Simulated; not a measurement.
# ThF2 (CdCl2 type): equation of state, part 2 of 4

Aim: the bulk modulus of ThF2 (CdCl2 type) from energies at several volumes around the relaxed one, with shape and atoms relaxed at each. The cell was built by placing the elements on the sites of a structure type; the runs don't test whether it is the stable form.

DFT PBEsol, scalar-relativistic, plane waves, PAW.

## (3) Scaling the volume by 1.020

File input.yaml:

```yaml
crystal:
  lattice:
    - [1.6759485076, 0.967609322, 5.5635450247]
    - [-1.6759485076, 0.967609322, 5.5635450247]
    - [0.0, -1.935218644, 5.5635450247]
  atoms:
    - { symbol: Th, position: [0.0, 0.0, 0.0] }
    - { symbol: F, position: [0.2388207895, 0.2388207895, 0.2388207895] }
    - { symbol: F, position: [0.7611792105, 0.7611792105, 0.7611792105] }
basis:
  ecutwfc: 420
  ecutrho_ratio: 4
kpoints:
  mp_grid: { grid: [12, 12, 12] }
hamiltonian:
  xc: pbesol
scf:
  occupations: { method: gaussian, width: 0.05 }
output:
  forces: true
  stress: true
  eigenvalues: true
relax:
  f_tol: 0.01
  max_steps: 40
  cell: { stress_tol: 0.1, fix: [volume] }
```

On the command line:

```bash
$ dft run input.yaml --threads 4 --pin off --max-ram 4096MiB --backend cpu --events-out ev --progress --plain --runs-dir out
```

Log:

```text
Warning: RAYON_NUM_THREADS=4 ignored (pool sized by the plan → 4); use --threads N
basis.fft_grid_basis auto: the FFT boxes are laid along the combinations [[1, 0, -1], [0, 1, -1], [0, 0, 1]] of the cell's own vectors, 3.352, 3.352 and 5.891 Å long. The dense box has 24×24×40 points. Along the cell's own vectors, as sized, it would have 40×40×40, 2.78 times as many. Of the 12 symmetry operations that the crystal satisfies within crystal.symmetry.tolerance (time reversal apart; of a slab, those that keep its plane) the dense box along the cell's own vectors carries 12, and the one as laid loses 8 of those. basis.fft_grid_basis: typed keeps the cell's own vectors: state it where this run's energies or levels are differenced outside the engine with another run's, or held beside a run that keeps those vectors.
Engine: dft, aarch64-unknown-linux-gnu
Pseudopotentials: kind: paw
Pseudopotential: Th, paw, valence charge 12, recommended cutoff 420 eV (normal), Th.paw
Pseudopotential: F, paw, valence charge 7, recommended cutoff 420 eV (normal), F.paw
Functional definition: PBEsol
  exchange = pbesol_x
  correlation = pbesol_c
Crystal: 3 atoms, lattice volume = 54.133 Å³
Basis set: ecut = 420 eV, 1075 PW (Γ), FFT grids on a1−a3, a2−a3, a3, exchange–correlation on 48×48×80 points (8 copies of the dense FFT grid, shifted against one another)
Bands: 17, of which v1, the nominal top of the filled ones, is band 13 counted from 1 (12 counted from 0)
Symmetry: 12 space group operations
Space group: R-3m (ITA 166), of the structure as read, at distance tolerance 3.8e-5 Å
k-points: 189 of 1728
Non-local potential: Th, projectors of the file, l = 0: 3, l = 1: 2, l = 2: 2, l = 3: 3
Non-local potential: F, projectors of the file, l = 0: 2, l = 1: 2, l = 2: 1
PAW form: soft (Blöchl's): semilocal exchange-correlation on the pseudo side does not see the compensation charge
PAW frozen core: Th, regenerated for the run's functional, and the local potential with it (the file was generated under x = pbe(κ = 0.804, μ = 0.2195149727645171), c = pbe(β = 0.06672455060314922))
PAW frozen core: F, regenerated for the run's functional, and the local potential with it (the file was generated under x = pbe(κ = 0.804, μ = 0.2195149727645171), c = pbe(β = 0.06672455060314922))
PAW one-centre angular grid: Th, 590 points (default); XC on 64 Gauss nodes
PAW one-centre angular grid: F, 110 points (default); XC on 64 Gauss nodes
Initial density: superposition of atomic densities (neutral atoms: chi_scale 0, normalization atom), corrected by the library's trained network
Initial wavefunctions: pseudopotential atomic-orbital guess
Functional: x = pbesol(κ = 0.804, μ = 0.12345679012345678), c = pbesol(β = 0.046)
SCF iter   1: F=—  HF=-14660.230185 eV  |F-HF|=—  |Δ(HF+E_count)|=         —  Δρ=1.09e-2  dr2=3.32e-2  ethr=1.77e-3  ⟨swp⟩=4.5  Hψ=15591  notcnv=0
preconditioner: auto → LDOS  [metal: Δε(μ)=0.004 eV  Ē_g=13.665 eV  σ=0.050 eV  W_gap=0.05  n_scr=16 (ndim 8)  ℏωp=24.7 eV  f_vac=0.124  D(μ)=1.72/eV (n_scr^D=16)  β→1.0]
SCF iter   2: F=—  HF=-14660.233666 eV  |F-HF|=—  |Δ(HF+E_count)|=   3.48e-3  Δρ=9.82e-3  dr2=2.96e-2  ethr=1.28e-4  ⟨swp⟩=2.0  Hψ=7826  notcnv=0  defer=3
SCF iter   3: F=—  HF=-14660.225995 eV  |F-HF|=—  |Δ(HF+E_count)|=   7.67e-3  Δρ=2.39e-3  dr2=1.59e-3  ethr=1.14e-4  ⟨swp⟩=2.1  Hψ=6258  notcnv=0  defer=3
SCF iter   4: F=—  HF=-14660.225764 eV  |F-HF|=—  |Δ(HF+E_count)|=   2.31e-4  Δρ=3.47e-4  dr2=4.56e-5  ethr=6.10e-6  ⟨swp⟩=2.0  Hψ=5047  notcnv=0  defer=3
SCF iter   5: F=—  HF=-14660.225793 eV  |F-HF|=—  |Δ(HF+E_count)|=   2.90e-5  Δρ=8.38e-5  dr2=2.23e-6  ethr=1.75e-7  ⟨swp⟩=2.3  Hψ=5149  notcnv=0  defer=3
SCF iter   6: F=-14660.225795 eV  HF=-14660.225795 eV  |F-HF|=1.66e-8  |Δ(HF+E_count)|=   1.63e-6  Δρ=1.00e-5  dr2=4.48e-8  ethr=3.85e-10  ⟨swp⟩=4.6  Hψ=16871  notcnv=0
SCF 1 converged in 6 iterations: F = -14660.225795 eV  dr2 = 4.48e-8
relax step   1: F+E_penalty+E_count = -14660.22579485 eV  Δ(F+E_penalty+E_count) = +0.000e0 eV  max|allowed force component| = 1.775e-1 eV/Å  Δτ_max = 0.0000 Å  P = -1.997 GPa  Ω = 54.133 Å³  fix = [volume]  reactions: volume -1.997 GPa  (6 SCF iters, dr2 threshold 1.00e-7 eV, accepted)
Basis set: ecut = 420 eV, 1051 PW (Γ), FFT grids on a1−a3, a2−a3, a3, exchange–correlation on 48×48×80 points (8 copies of the dense FFT grid, shifted against one another)
Initial density: handed on by an earlier stage of this run
Initial wavefunctions: those handed on with the density
iter 1 solved again at ethr=9.92e-5 eV; its pass at ethr=3.10e-3 eV (dr2=2.58e-2 eV) is discarded
SCF iter   1: F=—  HF=-14660.228780 eV  |F-HF|=—  |Δ(HF+E_count)|=         —  Δρ=9.86e-3  dr2=2.51e-2  ethr=9.92e-5  ⟨swp⟩=1.1  Hψ=26222  notcnv=0
preconditioner: auto → LDOS  [metal: Δε(μ)=0.001 eV  Ē_g=13.875 eV  σ=0.050 eV  W_gap=0.02  n_scr=16 (ndim 8)  ℏωp=24.7 eV  f_vac=0.160  D(μ)=1.62/eV (n_scr^D=16)  β→1.0]
SCF iter   2: F=—  HF=-14660.220386 eV  |F-HF|=—  |Δ(HF+E_count)|=   8.39e-3  Δρ=4.44e-3  dr2=5.86e-3  ethr=9.65e-5  ⟨swp⟩=2.1  Hψ=6257  notcnv=0
SCF iter   3: F=—  HF=-14660.217656 eV  |F-HF|=—  |Δ(HF+E_count)|=   2.73e-3  Δρ=3.81e-4  dr2=2.75e-5  ethr=2.25e-5  ⟨swp⟩=2.0  Hψ=5756  notcnv=0
SCF iter   4: F=—  HF=-14660.217639 eV  |F-HF|=—  |Δ(HF+E_count)|=   1.72e-5  Δρ=2.49e-4  dr2=1.92e-5  ethr=1.06e-7  ⟨swp⟩=2.0  Hψ=5487  notcnv=0
SCF iter   5: F=—  HF=-14660.217634 eV  |F-HF|=—  |Δ(HF+E_count)|=   4.34e-6  Δρ=5.36e-5  dr2=8.26e-7  ethr=7.39e-8  ⟨swp⟩=2.0  Hψ=5485  notcnv=0
SCF iter   6: F=-14660.217634 eV  HF=-14660.217634 eV  |F-HF|=1.21e-8  |Δ(HF+E_count)|=   1.20e-8  Δρ=1.05e-5  dr2=2.92e-8  ethr=1.15e-9  ⟨swp⟩=5.6  Hψ=13588  notcnv=0
SCF 2 converged in 6 iterations: F = -14660.217634 eV  dr2 = 2.92e-8
relax step   2: F+E_penalty+E_count = -14660.21763442 eV  Δ(F+E_penalty+E_count) = +8.160e-3 eV  max|allowed force component| = 3.863e-1 eV/Å  Δτ_max = 0.0618 Å  P = +1.627 GPa  Ω = 54.133 Å³  energy of the carried Pulay correction = +5.221e-17 eV  fix = [volume]  (6 SCF iters, dr2 threshold 3.00e-7 eV, rejected (line search))
iter 1 solved again at ethr=4.69e-5 eV; its pass at ethr=3.10e-3 eV (dr2=1.22e-2 eV) is discarded
SCF iter   1: F=—  HF=-14660.235960 eV  |F-HF|=—  |Δ(HF+E_count)|=         —  Δρ=6.67e-3  dr2=1.25e-2  ethr=4.69e-5  ⟨swp⟩=1.1  Hψ=23157  notcnv=0
preconditioner: auto → LDOS  [metal: Δε(μ)=0.002 eV  Ē_g=13.718 eV  σ=0.050 eV  W_gap=0.02  n_scr=16 (ndim 8)  ℏωp=24.7 eV  f_vac=0.142  D(μ)=1.71/eV (n_scr^D=16)  β→1.0]
SCF iter   2: F=—  HF=-14660.232242 eV  |F-HF|=—  |Δ(HF+E_count)|=   3.72e-3  Δρ=3.43e-3  dr2=3.83e-3  ethr=4.69e-5  ⟨swp⟩=2.0  Hψ=6244  notcnv=0
SCF iter   3: F=—  HF=-14660.230836 eV  |F-HF|=—  |Δ(HF+E_count)|=   1.41e-3  Δρ=7.78e-4  dr2=1.62e-4  ethr=1.47e-5  ⟨swp⟩=2.2  Hψ=5314  notcnv=0
SCF iter   4: F=—  HF=-14660.230801 eV  |F-HF|=—  |Δ(HF+E_count)|=   3.52e-5  Δρ=2.30e-4  dr2=1.52e-5  ethr=6.24e-7  ⟨swp⟩=2.0  Hψ=5438  notcnv=0
SCF iter   5: F=—  HF=-14660.230786 eV  |F-HF|=—  |Δ(HF+E_count)|=   1.43e-5  Δρ=5.54e-5  dr2=8.77e-7  ethr=5.85e-8  ⟨swp⟩=2.0  Hψ=4412  notcnv=0
SCF iter   6: F=—  HF=-14660.230786 eV  |F-HF|=—  |Δ(HF+E_count)|=   6.17e-8  Δρ=9.63e-6  dr2=3.59e-8  ethr=3.37e-9  ⟨swp⟩=2.1  Hψ=4541  notcnv=0
SCF iter   7: F=—  HF=-14660.230786 eV  |F-HF|=—  |Δ(HF+E_count)|=   2.70e-9  Δρ=1.20e-6  dr2=5.32e-10  ethr=1.38e-10  ⟨swp⟩=2.1  Hψ=5135  notcnv=0
SCF iter   8: F=-14660.230786 eV  HF=-14660.230786 eV  |F-HF|=3.64e-12  |Δ(HF+E_count)|=  3.40e-10  Δρ=2.73e-7  dr2=2.81e-11  ethr=1.00e-12  ⟨swp⟩=6.0  Hψ=14418  notcnv=0
SCF 3 converged in 8 iterations: F = -14660.230786 eV  dr2 = 2.81e-11
relax step   3: F+E_penalty+E_count = -14660.23078624 eV  Δ(F+E_penalty+E_count) = -4.991e-3 eV  max|allowed force component| = 3.168e-2 eV/Å  Δτ_max = 0.0211 Å  P = -0.794 GPa  Ω = 54.133 Å³  energy of the carried Pulay correction = +5.221e-17 eV  fix = [volume]  reactions: volume -0.794 GPa  (8 SCF iters, accepted)
[... 9 lines left out ...]
relax step   4: F+E_penalty+E_count = -14660.23121950 eV  Δ(F+E_penalty+E_count) = -4.333e-4 eV  max|allowed force component| = 3.195e-3 eV/Å  Δτ_max = 0.0078 Å  P = -0.315 GPa  Ω = 54.133 Å³  energy of the carried Pulay correction = +5.221e-17 eV  fix = [volume]  reactions: volume -0.315 GPa  (6 SCF iters, dr2 threshold 8.25e-8 eV, accepted)
Initial wavefunctions: pseudopotential atomic-orbital guess (no wavefunctions were taken with the density)
iter 1 solved again at ethr=2.54e-8 eV; its pass at ethr=3.10e-3 eV (dr2=6.60e-6 eV) is discarded
SCF iter   1: F=—  HF=-14660.231539 eV  |F-HF|=—  |Δ(HF+E_count)|=         —  Δρ=1.10e-4  dr2=7.72e-7  ethr=2.54e-8  ⟨swp⟩=4.3  Hψ=27654  notcnv=0
preconditioner: auto → LDOS  [metal: Δε(μ)=0.001 eV  Ē_g=13.733 eV  σ=0.050 eV  W_gap=0.01  n_scr=16 (ndim 8)  ℏωp=24.7 eV  f_vac=0.146  D(μ)=1.73/eV (n_scr^D=16)  β→1.0]
SCF iter   2: F=—  HF=-14660.231526 eV  |F-HF|=—  |Δ(HF+E_count)|=   1.23e-5  Δρ=1.44e-5  dr2=4.70e-8  ethr=2.97e-9  ⟨swp⟩=2.0  Hψ=5372  notcnv=0
SCF iter   3: F=—  HF=-14660.231526 eV  |F-HF|=—  |Δ(HF+E_count)|=  8.59e-10  Δρ=1.23e-5  dr2=4.74e-8  ethr=1.81e-10  ⟨swp⟩=2.0  Hψ=5483  notcnv=0
SCF iter   4: F=—  HF=-14660.231526 eV  |F-HF|=—  |Δ(HF+E_count)|=   1.11e-8  Δρ=3.91e-6  dr2=4.62e-9  ethr=1.81e-10  ⟨swp⟩=2.0  Hψ=4346  notcnv=0
SCF iter   5: F=—  HF=-14660.231526 eV  |F-HF|=—  |Δ(HF+E_count)|=   1.12e-9  Δρ=8.37e-7  dr2=2.13e-10  ethr=1.78e-11  ⟨swp⟩=2.0  Hψ=4680  notcnv=0
SCF iter   6: F=-14660.231526 eV  HF=-14660.231526 eV  |F-HF|=1.82e-12  |Δ(HF+E_count)|=  5.46e-11  Δρ=1.04e-7  dr2=3.05e-12  ethr=1.00e-12  ⟨swp⟩=6.6  Hψ=14284  notcnv=0
SCF 5 converged in 6 iterations: F = -14660.231526 eV  dr2 = 3.05e-12
relax step   5: F+E_penalty+E_count = -14660.23152632 eV  Δ(F+E_penalty+E_count) = -3.068e-4 eV  max|allowed force component| = 3.369e-3 eV/Å  Δτ_max = 0.0000 Å  P = -0.306 GPa  Ω = 54.133 Å³  fix = [volume]  reactions: volume -0.306 GPa  stress off target by 2.30e-2 GPa on what of the cell is left free  SCF on the basis re-selected at this cell (its energy is not comparable with the rows above)  (6 SCF iters)
basis re-selected at this cell: Δ(F+E_penalty+E_count) = -3.068e-4 eV, ΔP = +0.009 GPa vs the last step (what re-selecting the basis moved, of the pressure what is left beyond the Pulay correction that the steps carried, after the strain that the cell walked since its last selection, with what the two solves' SCF thresholds leave and, on support functions, any second-order correction that the steps lacked; it is no measure of the basis error at this ecutwfc). This SCF's stress stands 2.30e-2 GPa from its target on what of the cell is left free (relax.cell.stress_tol is 1.00e-1 GPa) and its largest allowed force component is 3.37e-3 eV/Å (relax.f_tol is 1.00e-2 eV/Å): within both
SCF converged after 6 iterations
Free energy (F): -14660.231526 eV
Harris-Foulkes:  -14660.231526 eV  (|F-HF|=1.82e-12)
Internal energy: -14660.229365 eV  (E = F + TS)
E sigma→0 (E₀):  -14660.230446 eV
Entropy (-TS):   -0.002161 eV (-0.720 meV/atom)
Fermi energy:    10.936145 eV
--- Per-component energies (eV) ---
  E_band       = -85.147053
  E_kinetic    = 641.212494
  E_local      = -1703.420843  (includes V_loc(G=0)·N_el)
  E_nonlocal   = 308.492280
  E_hartree    = 614.902938
  E_xc         = -544.139581
  E_vxc        = -381.962732  (∫ρ·V_xc dr)
  E_paw        = -12261.499067  (= ΣΔE_a)
  E_vpaw       = -179.278108  (= ΣTr[D̂ρ^β])
  E_aug_tail   = 0.004033  (compensation charges beyond the density's cutoff)
  E_ewald      = -1716.003833
  E_core_change = 0.222214  (= ΣΔE_core)
  E_smearing   = -0.002161  (= −TS)
  E_closure    = 0.000000  (closes the sum)
  Σ components = -14660.231526   (vs F -14660.231526, Δ=0.00e0)
--- Forces (eV/Å), atoms counted from 1 ---
  atom   1  Th     0.00000000     0.00000000     0.00000000
  atom   2  F     -0.00000000     0.00000000     0.00336930
  atom   3  F      0.00000000    -0.00000000    -0.00336930
  max |Σ_I F_I| component: 2.31e-18 eV/Å
--- Stress (GPa, compression-positive) ---
       -0.317864       0.000000       0.000000
        0.000000      -0.317864       0.000000
        0.000000       0.000000      -0.283419
  P = ⅓ Tr σ = -0.3064 GPa (-3.064 kbar)
--- Band table (eV; the first three rows and the last of 189) ---
  k-point 0: bands = ["-29.1306", "-14.5879", "-14.1459", "-6.3601", "-5.5178", "-5.5178", "3.2592", "4.0432", "4.0432", "4.5430", "4.5430", "4.5891", "9.9484", "11.2996", "12.4825", "13.0871", "13.0871"]
  k-point 1: bands = ["-29.1063", "-14.5656", "-14.1642", "-6.3918", "-5.7414", "-5.5799", "3.4020", "3.9852", "4.0454", "4.4434", "4.5575", "4.6469", "10.2072", "11.0962", "12.6023", "12.8914", "13.0814"]
  k-point 2: bands = ["-29.0391", "-14.5050", "-14.2167", "-6.5110", "-6.2596", "-5.7443", "3.5410", "4.0286", "4.0352", "4.2641", "4.6060", "4.7213", "10.4760", "11.0291", "12.6534", "12.8456", "13.1485"]
  k-point 188: bands = ["-29.1304", "-14.6786", "-14.0498", "-6.3558", "-5.5187", "-5.5187", "3.7897", "3.8784", "4.1090", "4.1090", "4.4763", "4.4763", "10.1615", "11.2805", "13.1215", "13.1215", "13.1897"]
--- Relaxed structure (4 steps of the walk, 3 accepted, 1 SCFs on fresh bases) ---
  F+E_penalty+E_count = -14660.23152632 eV   max|allowed force component| = 3.369e-3 eV/Å   (the final SCF, on the basis selected at the relaxed cell)
  cell:  # Å, volume = 54.1332 Å³
    - [1.6651566204163688, 0.9613786230402783, 5.635893430768836]
    - [-1.6651566204163688, 0.9613786230402783, 5.635893430768836]
    - [3.333380560976062e-33, -1.9227572460805555, 5.635893430768836]
  atoms:
    - { symbol: Th, position: [-3.46446468988009e-20, -3.4644646898800487e-20, -3.4644646898801263e-20] }
    - { symbol: F, position: [0.24055442002426977, 0.24055442002426977, 0.24055442002426974] }
    - { symbol: F, position: [0.7594455799757303, 0.7594455799757303, 0.7594455799757301] }
```

Wall time 14 s (4 threads of Arm Neoverse V1, shared host); peak memory 0.48 GiB.

Step by step:

```tsv
step	energy from step 1 (meV/atom)	largest force component (eV/Å)	pressure (GPa)	volume (Å³/atom)
1	0.0	0.178	-2.00	18.044
2	2.7	0.386	1.63	18.044
3	-1.7	0.032	-0.79	18.044
4	-1.8	0.003	-0.32	18.044
5	-1.9	0.003	-0.31	18.044
```

Step 1 is the start. Step 2 was tried and not accepted. Step 5 repeats the geometry before it on a plane-wave basis chosen anew for the final cell, which shifts the energy by -0.1 meV/atom. The run keeps the 12 symmetry operations that it found, so it can't reach a distortion that breaks them.

Read off: volume 18.044 Å³/atom, pressure -0.31 GPa, metallic.

[end of part 2 of 4]
